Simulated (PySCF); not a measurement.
# AgI6 (-4): ligand-field states, part 2 of 2

PySCF 2.14.0. Atoms count from 0.

## (5) Ligand-field states: state-averaged CASSCF (axial bond length × 1.05) in water

What the job is given:

```
{"job": {"kind": "lf", "basis": {"metal": "x2c-TZVPall", "ligand": "x2c-SVPall"}, "nevpt": true, "solvent": "water", "reuse": true}, "charge": -4, "metal": "Ag", "open_shell": "d9"}
Ag     0.000000     0.000000     0.000000
I      0.000000     0.000000     3.150000
I      0.000000     0.000000    -3.150000
I      3.000000     0.000000     0.000000
I     -3.000000     0.000000     0.000000
I      0.000000     3.000000     0.000000
I     -0.000000    -3.000000     0.000000
```

Method: state-averaged CASSCF of the metal d shell, SC-NEVPT2 on the averaged canonical orbitals, state-interaction spin-orbit coupling.

The log of the run:

```text
basis functions 279, electrons 369, active (9e, 5o)
start from the orbitals of the previous structure
stage 1: DIIS on the effective Fock matrix, level shift 0.30
cycle   1  E = -47983.7978910095  dE = -4.798e+04  max|g| = 5.558e+00
cycle   2  E = -47985.9204284147  dE = -2.123e+00  max|g| = 3.741e-01
cycle   3  E = -47986.0362506484  dE = -1.158e-01  max|g| = 1.483e-01
cycle   4  E = -47986.0441882258  dE = -7.938e-03  max|g| = 7.397e-02
cycle   5  E = -47986.0477337713  dE = -3.546e-03  max|g| = 3.815e-02
cycle   6  E = -47986.0591596889  dE = -1.143e-02  max|g| = 2.061e-02
cycle   7  E = -47986.0602935965  dE = -1.134e-03  max|g| = 2.116e-02
cycle   8  E = -47986.0583394128  dE =  1.954e-03  max|g| = 2.709e-02
cycle   9  E = -47986.0550299433  dE =  3.309e-03  max|g| = 4.341e-02
cycle  10  E = -47986.0531239736  dE =  1.906e-03  max|g| = 5.578e-02
...
cycle  33  E = -47986.0717057530  dE = -2.624e-04  max|g| = 5.023e-03
cycle  34  E = -47986.0717562495  dE = -5.050e-05  max|g| = 1.359e-03
cycle  35  E = -47986.0717700974  dE = -1.385e-05  max|g| = 1.243e-03
cycle  36  E = -47986.0717794046  dE = -9.307e-06  max|g| = 9.987e-04
cycle  37  E = -47986.0717824857  dE = -3.081e-06  max|g| = 4.852e-04
cycle  38  E = -47986.0717830599  dE = -5.742e-07  max|g| = 1.248e-04
cycle  39  E = -47986.0717831063  dE = -4.636e-08  max|g| = 3.586e-05
cycle  40  E = -47986.0717831153  dE = -9.051e-09  max|g| = 1.978e-05
cycle  41  E = -47986.0717831221  dE = -6.781e-09  max|g| = 2.868e-05
cycle  42  E = -47986.0717831249  dE = -2.801e-09  max|g| = 1.879e-05
cycle  43  E = -47986.0717831255  dE = -6.185e-10  max|g| = 4.423e-06
converged average energy = -47986.0717831255

 mult deg   label        CASSCF/cm-1   NEVPT2/cm-1
   2   1   2B1g                0.0           0.0
   2   1   2A1g             2255.5        3790.2
   2   1   2B2g             8498.8       17447.8
   2   2   2Eg              8751.6       17924.7

spin-orbit levels / cm-1
      0.00  x2  2B1g 0.99
   3735.68  x2  2A1g 0.99
  16125.85  x2  2Eg 0.58 2B2g 0.42
  18797.00  x2  2B2g 0.58 2Eg 0.42
  19117.03  x2  2Eg 0.99
```

Wall time 5.2 min (1 thread of Intel Xeon Platinum 8375C at 2.90GHz, shared host); peak memory 0.72 GiB.

Warnings kept with the result: strongly covalent, metal-shell active space is small for this complex.

From this job:

```
             quantity      value
spin-orbit constant ζ  1432 cm⁻¹
```

Powder susceptibility:

| T (K) | χT (cm³ K/mol) | μ(eff) |
| --- | --- | --- |
| 2 | 0.459 | 1.92 |
| 20 | 0.459 | 1.92 |
| 100 | 0.462 | 1.92 |
| 300 | 0.470 | 1.94 |

## (6) Ligand-field states: state-averaged CASSCF (axial bond length × 1.1) in water

The job, as its differences from that of step 5:

```diff
@@ -2,4 +2,4 @@
 Ag     0.000000     0.000000     0.000000
-I      0.000000     0.000000     3.150000
-I      0.000000     0.000000    -3.150000
+I      0.000000     0.000000     3.300000
+I      0.000000     0.000000    -3.300000
 I      3.000000     0.000000     0.000000
```

With the program's defaults for keys left out, this is: state-averaged CASSCF of the metal d shell, SC-NEVPT2 on the averaged canonical orbitals, state-interaction spin-orbit coupling.

The log of the run:

```text
basis functions 279, electrons 369, active (9e, 5o)
start from the orbitals of the previous structure
stage 1: DIIS on the effective Fock matrix, level shift 0.30
cycle   1  E = -47985.6467667311  dE = -4.799e+04  max|g| = 3.092e+00
cycle   2  E = -47986.0494451479  dE = -4.027e-01  max|g| = 1.961e-01
cycle   3  E = -47986.0596919489  dE = -1.025e-02  max|g| = 6.912e-02
cycle   4  E = -47986.0713264604  dE = -1.163e-02  max|g| = 6.482e-02
cycle   5  E = -47986.0719666215  dE = -6.402e-04  max|g| = 1.748e-02
cycle   6  E = -47986.0741948593  dE = -2.228e-03  max|g| = 1.621e-02
cycle   7  E = -47986.0664868332  dE =  7.708e-03  max|g| = 1.937e-02
cycle   8  E = -47986.0543215539  dE =  1.217e-02  max|g| = 5.528e-02
cycle   9  E = -47986.0439660548  dE =  1.036e-02  max|g| = 7.865e-02
cycle  10  E = -47986.0354933038  dE =  8.473e-03  max|g| = 1.013e-01
cycle  11  E = -47986.0300507917  dE =  5.443e-03  max|g| = 1.136e-01
cycle  12  E = -47986.0259346574  dE =  4.116e-03  max|g| = 1.201e-01
cycle  13  E = -47986.0243430752  dE =  1.592e-03  max|g| = 1.256e-01
cycle  14  E = -47986.0229225551  dE =  1.421e-03  max|g| = 1.243e-01
cycle  15  E = -47986.0174818139  dE =  5.441e-03  max|g| = 1.313e-01
stage 2: quasi-Newton rotations from the point of smallest gradient
cycle  17  E = -47986.0750027926  dE = -8.079e-04  max|g| = 1.699e-02
cycle  18  E = -47986.0756492020  dE = -6.464e-04  max|g| = 6.639e-03
cycle  19  E = -47986.0761296163  dE = -4.804e-04  max|g| = 4.646e-03
cycle  20  E = -47986.0762146717  dE = -8.506e-05  max|g| = 2.282e-03
cycle  21  E = -47986.0762418178  dE = -2.715e-05  max|g| = 9.437e-04
cycle  22  E = -47986.0762504776  dE = -8.660e-06  max|g| = 6.846e-04
cycle  23  E = -47986.0762568142  dE = -6.337e-06  max|g| = 6.390e-04
cycle  24  E = -47986.0762586213  dE = -1.807e-06  max|g| = 5.582e-04
cycle  25  E = -47986.0762590328  dE = -4.114e-07  max|g| = 2.422e-04
cycle  26  E = -47986.0762590942  dE = -6.142e-08  max|g| = 6.492e-05
cycle  27  E = -47986.0762591082  dE = -1.397e-08  max|g| = 1.994e-05
cycle  28  E = -47986.0762591115  dE = -3.340e-09  max|g| = 1.772e-05
cycle  29  E = -47986.0762591130  dE = -1.492e-09  max|g| = 1.222e-05
cycle  30  E = -47986.0762591137  dE = -7.349e-10  max|g| = 6.466e-06
converged average energy = -47986.0762591137

 mult deg   label        CASSCF/cm-1   NEVPT2/cm-1
   2   1   2B1g                0.0           0.0
   2   1   2A1g             4208.6        7340.7
   2   1   2B2g             8749.4       17986.7
   2   2   2Eg              9240.9       18777.3

spin-orbit levels / cm-1
      0.00  x2  2B1g 0.99
   7219.63  x2  2A1g 0.98
  16825.47  x2  2Eg 0.52 2B2g 0.48
  19470.96  x2  2B2g 0.52 2Eg 0.48
  20007.43  x2  2Eg 0.98
```

Run time: 3.9 min. Hardware: 1 thread of Intel Xeon Platinum 8375C at 2.90GHz, shared host; peak memory 0.69 GiB.

Warnings kept with the result: strongly covalent, metal-shell active space is small for this complex.

From this job:

| quantity | value |
| --- | --- |
| spin-orbit constant ζ | 1443 cm⁻¹ |

Powder susceptibility:

```csv
T (K),χT (cm³ K/mol),μ(eff)
2,0.453,1.90
20,0.454,1.91
100,0.457,1.91
300,0.464,1.93
```

## (7) Ligand-field states: state-averaged CASSCF (axial bond length × 1.2) in water

The job, as its differences from that of step 6:

```diff
@@ -2,4 +2,4 @@
 Ag     0.000000     0.000000     0.000000
-I      0.000000     0.000000     3.300000
-I      0.000000     0.000000    -3.300000
+I      0.000000     0.000000     3.600000
+I      0.000000     0.000000    -3.600000
 I      3.000000     0.000000     0.000000
```

Level: state-averaged CASSCF of the metal d shell, SC-NEVPT2 on the averaged canonical orbitals, state-interaction spin-orbit coupling.

The log of the run:

```text
basis functions 279, electrons 369, active (9e, 5o)
start from the orbitals of the previous structure
stage 1: DIIS on the effective Fock matrix, level shift 0.30
cycle   1  E = -47985.2045446031  dE = -4.799e+04  max|g| = 5.213e+00
cycle   2  E = -47986.0225631317  dE = -8.180e-01  max|g| = 2.593e-01
cycle   3  E = -47986.0540592129  dE = -3.150e-02  max|g| = 9.264e-02
cycle   4  E = -47986.0681901227  dE = -1.413e-02  max|g| = 3.824e-02
cycle   5  E = -47986.0744947705  dE = -6.305e-03  max|g| = 2.153e-02
cycle   6  E = -47986.0745175953  dE = -2.282e-05  max|g| = 1.528e-02
cycle   7  E = -47986.0673006333  dE =  7.217e-03  max|g| = 1.605e-02
cycle   8  E = -47986.0523879425  dE =  1.491e-02  max|g| = 4.490e-02
cycle   9  E = -47986.0345656144  dE =  1.782e-02  max|g| = 9.181e-02
cycle  10  E = -47986.0213672473  dE =  1.320e-02  max|g| = 1.372e-01
cycle  11  E = -47986.0142608530  dE =  7.106e-03  max|g| = 1.681e-01
cycle  12  E = -47986.0172299383  dE = -2.969e-03  max|g| = 1.836e-01
cycle  13  E = -47986.0202357897  dE = -3.006e-03  max|g| = 1.751e-01
cycle  14  E = -47986.0188247665  dE =  1.411e-03  max|g| = 1.714e-01
cycle  15  E = -47986.0174736547  dE =  1.351e-03  max|g| = 1.519e-01
stage 2: quasi-Newton rotations from the point of smallest gradient
cycle  17  E = -47986.0757095494  dE = -1.192e-03  max|g| = 1.469e-02
cycle  18  E = -47986.0771169475  dE = -1.407e-03  max|g| = 1.201e-02
cycle  19  E = -47986.0779921070  dE = -8.752e-04  max|g| = 1.223e-02
cycle  20  E = -47986.0784732970  dE = -4.812e-04  max|g| = 4.883e-03
cycle  21  E = -47986.0786446453  dE = -1.713e-04  max|g| = 2.505e-03
cycle  22  E = -47986.0787342937  dE = -8.965e-05  max|g| = 2.748e-03
cycle  23  E = -47986.0787891464  dE = -5.485e-05  max|g| = 2.121e-03
cycle  24  E = -47986.0788084995  dE = -1.935e-05  max|g| = 1.550e-03
cycle  25  E = -47986.0788127621  dE = -4.263e-06  max|g| = 6.053e-04
cycle  26  E = -47986.0788134612  dE = -6.991e-07  max|g| = 1.353e-04
cycle  27  E = -47986.0788136397  dE = -1.785e-07  max|g| = 8.181e-05
cycle  28  E = -47986.0788136984  dE = -5.872e-08  max|g| = 9.273e-05
cycle  29  E = -47986.0788137187  dE = -2.026e-08  max|g| = 4.561e-05
cycle  30  E = -47986.0788137235  dE = -4.853e-09  max|g| = 1.444e-05
cycle  31  E = -47986.0788137242  dE = -7.130e-10  max|g| = 3.542e-06
converged average energy = -47986.0788137242

 mult deg   label        CASSCF/cm-1   NEVPT2/cm-1
   2   1   2B1g                0.0           0.0
   2   1   2A1g             7161.8       13227.6
   2   1   2B2g             9168.5       18898.9
   2   2   2Eg             10044.1       20016.8

spin-orbit levels / cm-1
      0.00  x2  2B1g 0.99
  12918.44  x2  2A1g 0.95 2Eg 0.05
  17877.67  x2  2B2g 0.54 2Eg 0.46
  20539.82  x2  2Eg 0.54 2B2g 0.45
  21395.82  x2  2Eg 0.95 2A1g 0.05
```

Wall time 4.5 min (1 thread of Intel Xeon Platinum 8375C at 2.90GHz, shared host); peak memory 0.69 GiB.

Warnings kept with the result: strongly covalent, metal-shell active space is small for this complex.

In short:

| quantity | value |
| --- | --- |
| spin-orbit constant ζ | 1452 cm⁻¹ |

Powder susceptibility:

```
T (K)  χT (cm³ K/mol)  μ(eff)
    2           0.446    1.89
   20           0.446    1.89
  100           0.449    1.89
  300           0.455    1.91
```

## (8) Ligand field across the series

From the NEVPT2 states (cm⁻¹; the spread is that of the fitted one-electron ligand-field levels):

| step | setting | ground state | next state | orbital spread | ζ | μ(eff), 300 K |
| --- | --- | --- | --- | --- | --- | --- |
| 2 | as given | 2Eg | 2T2g at 16970 | 16970 | 1414 | 1.95 |
| 3 | axial bond length × 0.9 | 2A1g | 2B1g at 7755 | 24414 | 1327 | 1.86 |
| 4 | axial bond length × 0.95 | 2A1g | 2B1g at 3909 | 20558 | 1382 | 1.90 |
| 5 | axial bond length × 1.05 | 2B1g | 2A1g at 3790 | 17925 | 1432 | 1.94 |
| 6 | axial bond length × 1.1 | 2B1g | 2A1g at 7341 | 18777 | 1443 | 1.93 |
| 7 | axial bond length × 1.2 | 2B1g | 2A1g at 13228 | 20017 | 1452 | 1.91 |

## (9) Summary of results

The summary covers parts 1 to 2.

| quantity | value |
| --- | --- |
| spin-orbit constant ζ (step 2, state-averaged CASSCF in water) | 1414 cm⁻¹ |
| ground multiplicity, μ(eff) at 300 K (step 2, 6 donors at 3.00 Å) | 2, 1.95 μB |
| ground multiplicity, μ(eff) at 300 K (step 3, 6 donors at 2.70 to 3.00 Å) | 2, 1.86 μB |
| ground multiplicity, μ(eff) at 300 K (step 4, 6 donors at 2.85 to 3.00 Å) | 2, 1.90 μB |
| ground multiplicity, μ(eff) at 300 K (step 5, 6 donors at 3.00 to 3.15 Å) | 2, 1.94 μB |
| ground multiplicity, μ(eff) at 300 K (step 6, 6 donors at 3.00 to 3.30 Å) | 2, 1.93 μB |
| ground multiplicity, μ(eff) at 300 K (step 7, 6 donors at 3.00 to 3.60 Å) | 2, 1.91 μB |

In step 2, χT goes from 0.47 at 2 K to 0.48 cm³ K/mol at 300 K: nearly flat, so one level governs the whole range. The spread of the ligand-field levels runs from 16970 cm⁻¹ (as given) to 24414 cm⁻¹ (axial bond length × 0.9); μ(eff) at 300 K: 1.86 to 1.95 μB. The bonding is strongly covalent, and an active space of the metal's shell alone is small for it, so these values are rough.
